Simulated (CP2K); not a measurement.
# AM1 run of C2H8BN2P (SMILES C[B-]([NH3+])(P)C#N)

What is the energy change on altering one bond length of C2H8BN2P at AM1? 

The results are computed with CP2K 2026.2.

2 further runs of the same task are left out: 2 set aside as unsound or not needed.

## (1) The molecule

C2H8BN2P: 14 atoms, total charge 0, spin state singlet. SMILES: `C[B-]([NH3+])(P)C#N`. Geometry: relaxed at GFN2-xTB. This is one conformer, not always the lowest.

Bond lengths: C1–B2 1.617 Å, B2–N3 1.656 Å, B2–P4 2.001 Å, B2–C5 1.544 Å, C5–N6 1.149 Å, C1–H7 1.091 Å, C1–H8 1.088 Å, C1–H9 1.091 Å, N3–H10 1.017 Å, N3–H11 1.018 Å, N3–H12 1.018 Å, P4–H13 1.387 Å, P4–H14 1.382 Å. Some angles: C1–B2–N3 106.9°, C1–B2–P4 115.6°, C1–B2–C5 113.9°, N3–B2–P4 104.0°, N3–B2–C5 105.4°, P4–B2–C5 110.0°, B2–C5–N6 179.2°, B2–C1–H7 112.0°, B2–C1–H8 111.4°, B2–C1–H9 112.2°.

## (2) Energy and gradient at AM1

cp2k_ase.py reads:

```python
import numpy as np
from ase import Atoms
from ase.calculators.cp2k import CP2K

atoms = Atoms(['C', 'B', 'N', 'P', 'C', 'N', 'H', 'H', 'H', 'H', 'H', 'H', 'H', 'H'],
              positions=[(-0.608470, -0.594540, 1.187950),
                         (-0.113770, 0.152250, -0.158700),
                         (1.383070, 0.783670, 0.163800),
                         (0.190340, -1.033110, -1.742160),
                         (-0.989050, 1.358750, -0.562970),
                         (-1.639060, 2.252710, -0.878420),
                         (0.070410, -1.394770, 1.484840),
                         (-1.588020, -1.047530, 1.052610),
                         (-0.697350, 0.091990, 2.030810),
                         (2.012960, 0.023010, 0.408480),
                         (1.732560, 1.256550, -0.667420),
                         (1.324790, 1.443520, 0.936540),
                         (0.042170, -2.239780, -1.075160),
                         (-1.120590, -1.052720, -2.180200)])
atoms.set_cell([15.7, 16.5, 16.2])
atoms.center()
template = """
&FORCE_EVAL
   METHOD QUICKSTEP
   &DFT
      &QS
         METHOD AM1
         EPS_DEFAULT 1.0E-10
         &SE
            &COULOMB
               CUTOFF [angstrom] 50
               RC_RANGE [angstrom] 0
            &END COULOMB
            &EXCHANGE
               CUTOFF [angstrom] 50
               RC_RANGE [angstrom] 0
            &END EXCHANGE
         &END SE
      &END QS
      &POISSON
         PERIODIC NONE
         POISSON_SOLVER ANALYTIC
      &END POISSON
      &SCF
         SCF_GUESS ATOMIC
         EPS_SCF 1.0E-06
         MAX_SCF 50
         &OT
            MINIMIZER DIIS
            PRECONDITIONER FULL_SINGLE_INVERSE
         &END OT
         &OUTER_SCF
            EPS_SCF 1.0E-06
            MAX_SCF 8
         &END OUTER_SCF
      &END SCF
      &PRINT
         &MOMENTS
            PERIODIC F
            REFERENCE COM
            MAX_MOMENT 1
         &END MOMENTS
         &MO_CUBES
            NLUMO 5
            NHOMO -1
            WRITE_CUBE F
         &END MO_CUBES
         &HIRSHFELD OFF
         &END HIRSHFELD
      &END PRINT
   &END DFT
   &SUBSYS
   &END SUBSYS
&END FORCE_EVAL
"""
cp2k = CP2K(command="cp2k.psmp -s", label="mol", inp=template, basis_set=None, basis_set_file=None, potential_file=None, pseudo_potential=None, xc=None, cutoff=None, max_scf=None, charge=None, uks=False,
            force_eval_method=None, print_level="LOW", poisson_solver=None, stress_tensor=False)
atoms.calc = cp2k
print("E / eV:", round(atoms.get_potential_energy(), 6))
forces = atoms.get_forces()
print(np.array2string(forces, precision=5, suppress_small=True))
print("largest force / (eV/A): %.4f" % np.linalg.norm(forces, axis=1).max())
```

The run is started by

```console
$ OMP_NUM_THREADS=1 python cp2k_ase.py
```

The log of the run:

```text
E / eV: -977.148259
[[ 0.61218  0.81275 -1.44879]
 [ 0.83578 -1.38019  0.51048]
 [-0.75123 -0.7344  -0.74712]
 [-0.6255   1.65057  2.30374]
 [ 1.54356 -2.2393   0.36433]
 [-1.2367   1.59666 -0.5362 ]
 [ 0.71975 -0.51651  0.06306]
 [-0.86234 -0.1948  -0.48197]
 [ 0.08466  0.82078  0.36034]
 [-0.42731  0.18934 -0.1241 ]
 [-0.32359 -0.2728   0.21178]
 [-0.17287 -0.3437  -0.34447]
 [ 0.2068   0.40024 -0.14599]
 [ 0.3968   0.21136  0.01491]]
largest force / (eV/A): 2.9022
```

mol.out:

```text
CP2K| version string:                                       CP2K version 2026.2
 CP2K| Input file name                                                   mol.inp

 GLOBAL| Basis set file name                                           BASIS_SET
 GLOBAL| Potential file name                                           POTENTIAL
 GLOBAL| Coordinate file name                                      __STD_INPUT__
 GLOBAL| Method name                                                        CP2K
 GLOBAL| Project name                                                        mol
 GLOBAL| Run type                                                   ENERGY_FORCE
 GLOBAL| FFT library                                                       FFTW3
 GLOBAL| Diagonalization library                                       ScaLAPACK
 GLOBAL| Global print level                                                  LOW
 GLOBAL| Total number of message passing processes                             1
 GLOBAL| Number of threads for this process                                    1
 GLOBAL| CPU model name                                                  UNKNOWN

 GENERATE|  Preliminary Number of Bonds generated:                             0
 GENERATE|  Achieved consistency in connectivity generation.

[... 3 lines left out ...]
 *** WARNING in qs_kind_types.F:2264 :: Information provided in the input ***
[... 5 lines left out ...]
 *** WARNING in qs_kind_types.F:2264 :: Information provided in the input ***
[... 72 lines left out ...]
  Step     Update method      Time    Convergence         Total energy    Change
[... 17 lines left out ...]
  Heat of formation [kcal/mol]:                                11.26095723590859
[... 15 lines left out ...]
  Step     Update method      Time    Convergence         Total energy    Change
[... 14 lines left out ...]
  Total energy [eV]:                                         -977.14825901571601
[... 4 lines left out ...]
  outer SCF iter =    2 RMS gradient =   0.31E-06 energy =        -35.9095393372
[... 2 lines left out ...]
 SE_DIPOLE| Dipole type                                             non-periodic
[... 1 line left out ...]
 SE_DIPOLE| Moment [Debye]         -4.31237974       0.00356149      -4.47968720
[... 2 lines left out ...]
 *** WARNING in qs_scf_post_se.F:140 :: Printing of MO cube files not ***
[... 28 lines left out ...]
 -------------------------------------------------------------------------------
```

Run time: 1.1 s. Hardware: 1 thread of Arm Neoverse V2, shared host.

## (3) The distorted shape, same level

cp2k_ase.py reads:

```python
import numpy as np
from ase import Atoms
from ase.calculators.cp2k import CP2K

atoms = Atoms(['C', 'B', 'N', 'P', 'C', 'N', 'H', 'H', 'H', 'H', 'H', 'H', 'H', 'H'],
              positions=[(-0.578838, -0.353225, 1.054561),
                         (-0.084138, 0.393565, -0.292089),
                         (1.412702, 1.024985, 0.030411),
                         (0.219972, -0.791795, -1.875549),
                         (-0.959418, 1.600065, -0.696359),
                         (-1.609428, 2.494025, -1.011809),
                         (0.100042, -1.153455, 1.351451),
                         (-1.558388, -0.806215, 0.919221),
                         (-0.667718, 0.333305, 1.897421),
                         (2.042592, 0.264325, 0.275091),
                         (1.762192, 1.497865, -0.800809),
                         (1.354422, 1.684835, 0.803151),
                         (0.042170, -2.239780, -1.075160),
                         (-1.090958, -0.811405, -2.313589)])
atoms.set_cell([15.7, 16.7, 16.2])
atoms.center()
inp = """
&FORCE_EVAL
  METHOD QUICKSTEP
  &DFT
    &QS
      METHOD AM1
      EPS_DEFAULT 1.0E-10
      &SE
        &COULOMB
          CUTOFF [angstrom] 50
          RC_RANGE [angstrom] 0
        &END COULOMB
        &EXCHANGE
          CUTOFF [angstrom] 50
          RC_RANGE [angstrom] 0
        &END EXCHANGE
      &END SE
    &END QS
    &POISSON
      PERIODIC NONE
      POISSON_SOLVER ANALYTIC
    &END POISSON
    &SCF
      SCF_GUESS ATOMIC
      EPS_SCF 1.0E-06
      MAX_SCF 50
      &OT
        MINIMIZER DIIS
        PRECONDITIONER FULL_SINGLE_INVERSE
      &END OT
      &OUTER_SCF
        EPS_SCF 1.0E-06
        MAX_SCF 8
      &END OUTER_SCF
    &END SCF
    &PRINT
      &MOMENTS
        PERIODIC F
        REFERENCE COM
        MAX_MOMENT 1
      &END MOMENTS
      &MO_CUBES
        NLUMO 5
        NHOMO -1
        WRITE_CUBE F
      &END MO_CUBES
      &HIRSHFELD OFF
      &END HIRSHFELD
    &END PRINT
  &END DFT
  &SUBSYS
  &END SUBSYS
&END FORCE_EVAL
"""
calc = CP2K(command="cp2k.psmp -s", label="job", inp=inp, basis_set=None, basis_set_file=None, potential_file=None, pseudo_potential=None, xc=None, cutoff=None, max_scf=None, charge=None, uks=False,
            force_eval_method=None, print_level="LOW", poisson_solver=None, stress_tensor=False)
atoms.calc = calc
print("E / eV:", round(atoms.get_potential_energy(), 6))
forces = atoms.get_forces()
print(np.array2string(forces, precision=5, suppress_small=True))
print("largest force / (eV/A): %.4f" % np.linalg.norm(forces, axis=1).max())
```

The run is started by

```console
$ OMP_NUM_THREADS=1 python cp2k_ase.py
```

The log of the run:

```text
E / eV: -976.429011
[[ 0.61016  0.81011 -1.45328]
 [ 0.83952 -1.42112  0.50646]
 [-0.74821 -0.73191 -0.74866]
 [-0.98933 -1.42008  4.02992]
 [ 1.54232 -2.2369   0.35529]
 [-1.23909  1.59922 -0.53625]
 [ 0.72145 -0.5199   0.05935]
 [-0.86181 -0.19551 -0.4833 ]
 [ 0.08478  0.82121  0.36115]
 [-0.42823  0.18588 -0.12695]
 [-0.32204 -0.27495  0.21406]
 [-0.17164 -0.3438  -0.34512]
 [ 0.50135  3.59583 -1.91132]
 [ 0.46077  0.13191  0.07865]]
largest force / (eV/A): 4.3858
```

job.out:

```text
CP2K| version string:                                       CP2K version 2026.2
 CP2K| Input file name                                                   job.inp

 GLOBAL| Basis set file name                                           BASIS_SET
 GLOBAL| Potential file name                                           POTENTIAL
 GLOBAL| Coordinate file name                                      __STD_INPUT__
 GLOBAL| Method name                                                        CP2K
 GLOBAL| Project name                                                        job
 GLOBAL| Run type                                                   ENERGY_FORCE
 GLOBAL| FFT library                                                       FFTW3
 GLOBAL| Diagonalization library                                       ScaLAPACK
 GLOBAL| Global print level                                                  LOW
 GLOBAL| Total number of message passing processes                             1
 GLOBAL| Number of threads for this process                                    1
 GLOBAL| CPU model name                                                  UNKNOWN

 GENERATE|  Preliminary Number of Bonds generated:                             0
 GENERATE|  Achieved consistency in connectivity generation.

[... 3 lines left out ...]
 *** WARNING in qs_kind_types.F:2264 :: Information provided in the input ***
[... 5 lines left out ...]
 *** WARNING in qs_kind_types.F:2264 :: Information provided in the input ***
[... 72 lines left out ...]
  Step     Update method      Time    Convergence         Total energy    Change
[... 17 lines left out ...]
  Heat of formation [kcal/mol]:                                27.92085088414236
[... 15 lines left out ...]
  Step     Update method      Time    Convergence         Total energy    Change
[... 14 lines left out ...]
  Total energy [eV]:                                         -976.42901112358504
[... 4 lines left out ...]
  outer SCF iter =    2 RMS gradient =   0.92E-06 energy =        -35.8831074623
[... 2 lines left out ...]
 SE_DIPOLE| Dipole type                                             non-periodic
[... 1 line left out ...]
 SE_DIPOLE| Moment [Debye]         -4.25729560       0.01720517      -4.51638447
[... 2 lines left out ...]
 *** WARNING in qs_scf_post_se.F:140 :: Printing of MO cube files not ***
[... 28 lines left out ...]
 -------------------------------------------------------------------------------
```

Run time: 1.1 s. Hardware: 1 thread of Arm Neoverse V2, shared host.

## (4) Outcome

Level: AM1.

| quantity | value |
| --- | --- |
| first shape: total energy | -35.90954 Eh |
| first shape: dipole moment | 6.22 D |
| first shape: heat of formation | 11.1 kcal/mol |
| distorted shape: total energy | -35.88311 Eh |
| distorted shape: dipole moment | 6.21 D |
| distorted shape: heat of formation | 27.7 kcal/mol |
| energy change with the P4–H13 bond stretched from 1.387 to 1.664 Å | 0.719 eV |

What this shows: With the P4–H13 bond stretched from 1.387 to 1.664 Å the energy rises by 0.72 eV (69.4 kJ/mol). The first shape isn't relaxed at this level, so the change isn't measured from a minimum.
